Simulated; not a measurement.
Born–Oppenheimer molecular dynamics of a periodic cell of 13 atoms, K5Ga2O6 (host K3GaO3, host structure C2/m, one K atom removed), cell charge -1. It starts from an unrelaxed structure (largest force component 0.49 eV/Å).

The calculation used DFT PBE, scalar-relativistic, plane waves, PAW. Settings: cutoff 420 eV, k mesh 2x2x2, fermi-dirac smearing 0.05 eV, no spin polarisation.

| Property | Result |
| --- | --- |
| ensemble | NVT, Nosé–Hoover chain |
| time step | 1 fs |
| steps asked | 270 |
| set temperature | 1500 K |
| thermostat | time constant 50 fs, chain length 3 |
| seed | 429747 |

Frames 20 fs apart, positions in Å, forces in eV/Å.

Velocities at 10.0 fs (Å/ps):

```
K -0.42 -5.22 7.83
K -5.80 -1.44 1.09
K 2.56 0.23 -7.05
K -5.46 -3.92 13.54
K -3.56 -0.63 2.13
Ga -2.21 6.98 0.71
Ga 6.12 -0.80 -6.65
O -7.94 8.24 4.22
O 2.44 -9.17 -6.13
O 7.46 2.14 -9.04
O -7.96 -1.63 -3.72
O 8.59 -6.14 -3.42
O 11.32 6.45 1.11
```

```xyz
13
Lattice="3.5945 -5.5804 0.0000 3.5945 5.5804 0.0000 -1.3460 0.0000 6.3882" Properties=species:S:1:pos:R:3:forces:R:3 time_fs=10.0 energy_less_start_eV=0.312 T=1300
K 4.023 -0.052 2.329 0.45 -0.05 0.04
K 3.535 -2.707 0.013 0.23 0.16 -0.24
K 2.947 -3.433 3.121 0.03 0.00 0.33
K 3.540 2.647 0.137 -0.02 0.46 -0.17
K 1.775 -0.006 4.161 0.11 -0.06 -0.42
Ga 4.785 0.077 5.457 0.93 -1.40 -0.45
Ga 1.094 0.000 0.875 -0.41 -1.53 -0.15
O 4.030 -1.450 4.721 -0.39 -0.02 0.15
O 6.293 -0.102 0.936 0.24 0.39 0.41
O -0.339 0.013 5.262 -0.81 0.29 1.39
O 1.665 1.520 1.668 0.23 -0.04 0.06
O 1.832 -1.624 1.691 -0.17 1.35 -0.82
O 4.216 1.591 4.695 -0.42 0.44 -0.13
13
Lattice="3.5945 -5.5804 0.0000 3.5945 5.5804 0.0000 -1.3460 0.0000 6.3882" Properties=species:S:1:pos:R:3:forces:R:3 time_fs=30.0 energy_less_start_eV=0.834 T=1015
K 4.041 -0.159 2.483 0.60 0.03 -0.45
K 3.442 -2.724 0.018 1.01 0.28 -0.40
K 2.999 -3.431 3.002 -0.09 -0.05 0.58
K 3.430 2.597 0.398 0.11 0.74 -0.32
K 1.719 -0.022 4.175 0.15 0.01 -0.73
Ga 4.768 0.171 5.459 0.72 -1.09 -0.17
Ga 1.199 -0.062 0.736 -1.09 -0.38 0.82
O 3.837 -1.290 4.807 0.05 -0.09 -0.16
O 6.377 -0.235 0.890 -0.08 0.53 0.49
O -0.322 0.088 5.264 -0.98 0.22 0.22
O 1.555 1.498 1.624 0.49 -0.18 0.30
O 1.959 -1.566 1.533 -0.24 0.66 0.03
O 4.371 1.774 4.680 -0.64 -0.68 -0.23
13
Lattice="3.5945 -5.5804 0.0000 3.5945 5.5804 0.0000 -1.3460 0.0000 6.3882" Properties=species:S:1:pos:R:3:forces:R:3 time_fs=50.0 energy_less_start_eV=1.452 T=767
K 4.120 -0.269 2.599 0.62 0.24 -0.92
K 3.440 -2.717 -0.016 1.21 -0.03 -0.54
K 3.045 -3.433 2.935 -0.27 -0.09 0.55
K 3.328 2.617 0.641 0.50 0.79 -0.39
K 1.667 -0.036 4.118 -0.58 0.25 -0.58
Ga 4.787 0.205 5.455 -0.84 -0.45 0.49
Ga 1.240 -0.133 0.635 -1.98 2.19 1.57
O 3.652 -1.151 4.872 0.70 -0.38 0.11
O 6.439 -0.248 0.954 -0.44 0.35 -0.16
O -0.519 0.229 5.277 0.92 -0.03 -1.24
O 1.552 1.437 1.647 0.17 -0.43 0.03
O 2.092 -1.431 1.409 0.54 -1.40 1.10
O 4.375 1.833 4.607 -0.56 -1.03 -0.01
13
Lattice="3.5945 -5.5804 0.0000 3.5945 5.5804 0.0000 -1.3460 0.0000 6.3882" Properties=species:S:1:pos:R:3:forces:R:3 time_fs=70.0 energy_less_start_eV=1.547 T=1003
K 4.274 -0.370 2.642 0.27 0.29 -0.66
K 3.562 -2.710 -0.114 0.47 -0.19 -0.65
K 3.070 -3.446 2.916 -0.37 -0.12 0.51
K 3.262 2.723 0.880 0.71 0.49 -0.32
K 1.563 -0.031 3.991 0.42 -0.08 -0.42
Ga 4.766 0.214 5.475 -0.90 -0.36 0.11
Ga 1.189 -0.116 0.613 0.10 -0.38 0.99
O 3.600 -1.097 4.965 0.47 -0.94 -0.09
O 6.425 -0.173 0.988 0.31 0.06 -0.54
O -0.553 0.368 5.058 0.47 -0.84 1.67
O 1.601 1.280 1.684 0.10 0.69 0.08
O 2.279 -1.507 1.474 -1.74 0.88 -0.73
O 4.235 1.675 4.514 -0.32 0.50 0.06
13
Lattice="3.5945 -5.5804 0.0000 3.5945 5.5804 0.0000 -1.3460 0.0000 6.3882" Properties=species:S:1:pos:R:3:forces:R:3 time_fs=90.0 energy_less_start_eV=1.427 T=1337
K 4.478 -0.458 2.621 -0.45 0.13 -0.34
K 3.747 -2.725 -0.284 -1.01 -0.62 0.63
K 3.059 -3.469 2.944 -0.36 0.18 0.10
K 3.257 2.893 1.122 0.60 -0.07 -0.26
K 1.482 -0.035 3.803 1.05 -0.46 0.35
Ga 4.686 0.208 5.500 -0.31 0.15 -0.98
Ga 1.131 -0.102 0.646 1.18 0.65 0.14
O 3.680 -1.240 5.034 0.88 0.00 -0.98
O 6.444 -0.064 0.929 -0.71 0.05 0.67
O -0.468 0.344 5.152 -0.91 -0.35 0.81
O 1.676 1.260 1.739 -0.37 1.08 -0.31
O 2.130 -1.449 1.408 -0.23 -0.81 -0.23
O 4.009 1.562 4.432 0.64 0.08 0.39
13
Lattice="3.5945 -5.5804 0.0000 3.5945 5.5804 0.0000 -1.3460 0.0000 6.3882" Properties=species:S:1:pos:R:3:forces:R:3 time_fs=110.0 energy_less_start_eV=1.696 T=1321
K 4.655 -0.540 2.565 -1.03 -0.08 0.19
K 3.857 -2.796 -0.414 -1.07 -0.26 0.95
K 3.014 -3.479 2.986 -0.22 0.26 -0.17
K 3.310 3.073 1.357 -0.07 -0.60 -0.27
K 1.492 -0.080 3.635 0.64 -0.20 1.08
Ga 4.585 0.201 5.486 0.57 -0.83 0.17
Ga 1.121 -0.048 0.703 0.37 1.34 1.15
O 3.961 -1.419 4.892 0.26 0.22 -0.61
O 6.328 0.071 0.989 -0.01 0.19 0.07
O -0.558 0.244 5.362 -0.11 0.39 -2.37
O 1.666 1.461 1.732 -0.87 -0.69 -0.65
O 1.917 -1.559 1.300 1.03 -0.10 0.54
O 3.897 1.481 4.421 0.51 0.37 -0.08
13
Lattice="3.5945 -5.5804 0.0000 3.5945 5.5804 0.0000 -1.3460 0.0000 6.3882" Properties=species:S:1:pos:R:3:forces:R:3 time_fs=130.0 energy_less_start_eV=2.685 T=817
K 4.737 -0.635 2.524 -1.36 -0.05 0.15
K 3.868 -2.897 -0.461 -0.53 0.61 0.40
K 2.942 -3.465 3.017 -0.12 0.08 -0.16
K 3.354 3.199 1.581 -0.87 -1.24 -0.01
K 1.570 -0.147 3.563 0.45 0.24 1.36
Ga 4.509 0.148 5.470 1.51 -1.18 -0.34
Ga 1.126 0.069 0.787 -0.73 -1.72 -2.87
O 4.307 -1.545 4.626 -1.33 0.20 1.34
O 6.216 0.250 1.044 1.04 -0.24 -1.43
O -0.666 0.207 5.210 0.80 0.20 0.93
O 1.489 1.579 1.597 0.61 0.71 0.71
O 1.924 -1.668 1.294 0.49 2.37 0.01
O 3.896 1.476 4.399 0.05 0.01 -0.10
13
Lattice="3.5945 -5.5804 0.0000 3.5945 5.5804 0.0000 -1.3460 0.0000 6.3882" Properties=species:S:1:pos:R:3:forces:R:3 time_fs=150.0 energy_less_start_eV=2.158 T=1367
K 4.697 -0.735 2.485 -0.67 0.47 -0.64
K 3.820 -2.948 -0.468 -0.60 0.84 0.20
K 2.852 -3.443 3.032 0.09 -0.18 -0.24
K 3.332 3.216 1.820 0.28 -0.95 0.01
K 1.700 -0.195 3.622 0.11 0.77 1.06
Ga 4.512 0.032 5.431 1.73 0.28 -1.38
Ga 1.101 0.134 0.744 -0.41 1.25 -2.12
O 4.381 -1.636 4.622 -1.45 0.17 0.98
O 6.292 0.376 0.838 -0.52 -0.85 0.91
O -0.606 0.217 5.185 0.67 0.03 0.30
O 1.395 1.781 1.569 0.31 -0.68 0.27
O 2.047 -1.290 1.310 0.22 -0.33 0.56
O 3.923 1.465 4.352 0.25 -0.83 0.10
13
Lattice="3.5945 -5.5804 0.0000 3.5945 5.5804 0.0000 -1.3460 0.0000 6.3882" Properties=species:S:1:pos:R:3:forces:R:3 time_fs=170.0 energy_less_start_eV=1.632 T=2030
K 4.576 -0.806 2.383 -0.34 0.19 -0.44
K 3.703 -2.920 -0.451 -0.93 0.73 0.49
K 2.763 -3.435 3.025 0.42 -0.32 -0.26
K 3.327 3.138 2.087 0.53 -0.47 0.03
K 1.856 -0.172 3.796 -0.31 0.86 0.50
Ga 4.614 -0.083 5.325 1.30 0.52 0.47
Ga 1.053 0.249 0.588 1.29 0.78 2.49
O 4.117 -1.722 4.835 -0.21 0.02 -0.67
O 6.285 0.319 0.765 -0.26 -0.67 0.49
O -0.393 0.234 5.190 -0.53 -0.26 -1.68
O 1.369 1.907 1.619 -0.43 -0.77 -0.47
O 2.242 -0.892 1.448 -0.73 -0.94 -0.36
O 4.011 1.287 4.304 0.20 0.34 -0.59
13
Lattice="3.5945 -5.5804 0.0000 3.5945 5.5804 0.0000 -1.3460 0.0000 6.3882" Properties=species:S:1:pos:R:3:forces:R:3 time_fs=190.0 energy_less_start_eV=1.835 T=2032
K 4.425 -0.861 2.234 0.74 -0.05 -0.04
K 3.479 -2.820 -0.384 -1.38 0.37 0.47
K 2.710 -3.459 2.993 0.61 -0.36 -0.07
K 3.366 3.004 2.373 -0.10 -0.09 -0.17
K 1.993 -0.066 4.030 -0.54 0.50 -0.27
Ga 4.790 -0.188 5.228 0.12 -0.41 0.67
Ga 1.057 0.417 0.517 1.10 -1.76 1.60
O 3.812 -1.751 4.925 1.47 1.18 -0.94
O 6.241 0.109 0.785 1.06 0.05 -1.21
O -0.293 0.197 4.956 -1.52 -0.28 1.36
O 1.263 1.880 1.576 0.03 1.00 -0.07
O 2.282 -0.719 1.519 -1.90 -0.66 -1.35
O 4.158 1.155 4.139 0.33 0.53 0.01
13
Lattice="3.5945 -5.5804 0.0000 3.5945 5.5804 0.0000 -1.3460 0.0000 6.3882" Properties=species:S:1:pos:R:3:forces:R:3 time_fs=210.0 energy_less_start_eV=1.648 T=2015
K 4.329 -0.916 2.074 0.55 0.26 -0.10
K 3.137 -2.682 -0.279 -0.37 0.18 -0.39
K 2.716 -3.515 2.954 0.84 -0.11 0.18
K 3.399 2.866 2.641 -0.56 0.72 -0.62
K 2.075 0.094 4.244 -0.75 0.47 -0.41
Ga 4.976 -0.303 5.162 -1.55 0.58 -0.52
Ga 1.106 0.508 0.531 -1.59 -0.21 -0.03
O 3.768 -1.590 4.805 -0.07 -1.12 -0.70
O 6.395 -0.088 0.603 -0.11 0.95 1.03
O -0.459 0.095 4.939 2.25 0.20 0.24
O 1.159 2.055 1.510 0.48 0.31 -0.36
O 1.989 -0.747 1.348 1.37 -2.05 0.88
O 4.357 1.136 3.973 -0.48 -0.18 0.79
13
Lattice="3.5945 -5.5804 0.0000 3.5945 5.5804 0.0000 -1.3460 0.0000 6.3882" Properties=species:S:1:pos:R:3:forces:R:3 time_fs=230.0 energy_less_start_eV=1.940 T=1537
K 4.294 -0.942 1.919 0.55 0.60 0.18
K 2.777 -2.542 -0.217 0.36 -0.87 -1.24
K 2.799 -3.579 2.934 0.67 0.07 0.28
K 3.380 2.803 2.836 -0.50 1.14 -0.82
K 2.090 0.283 4.407 0.06 0.02 -0.41
Ga 5.077 -0.387 5.080 -0.82 0.74 0.03
Ga 1.101 0.550 0.561 -0.02 -1.33 0.85
O 3.781 -1.614 4.549 0.80 -0.34 0.14
O 6.508 -0.078 0.586 -1.21 0.68 -0.03
O -0.226 0.028 5.006 -0.10 -0.23 0.08
O 1.174 2.271 1.377 0.71 -1.82 -0.67
O 1.871 -1.073 1.295 -0.24 1.61 0.84
O 4.460 1.083 3.992 -0.26 -0.27 0.77
```

Of the whole run (270 fs, mean temperature of the second half 1692 K): The conserved energy stayed within 0.13 meV per atom of its start (net change 0.053 meV per atom), so the integration is sound. The mean temperature of the second half is 13 % above the set value. A run of 0.27 ps of so small a system gives no equilibrium averages. Limits of this set-up: coarse k mesh, charged cell in a uniform background, uncorrected.

Time of the run: 11 min on 1 thread of AMD EPYC 9R14 (Zen 4), on a shared host, peak memory 0.66 GiB.
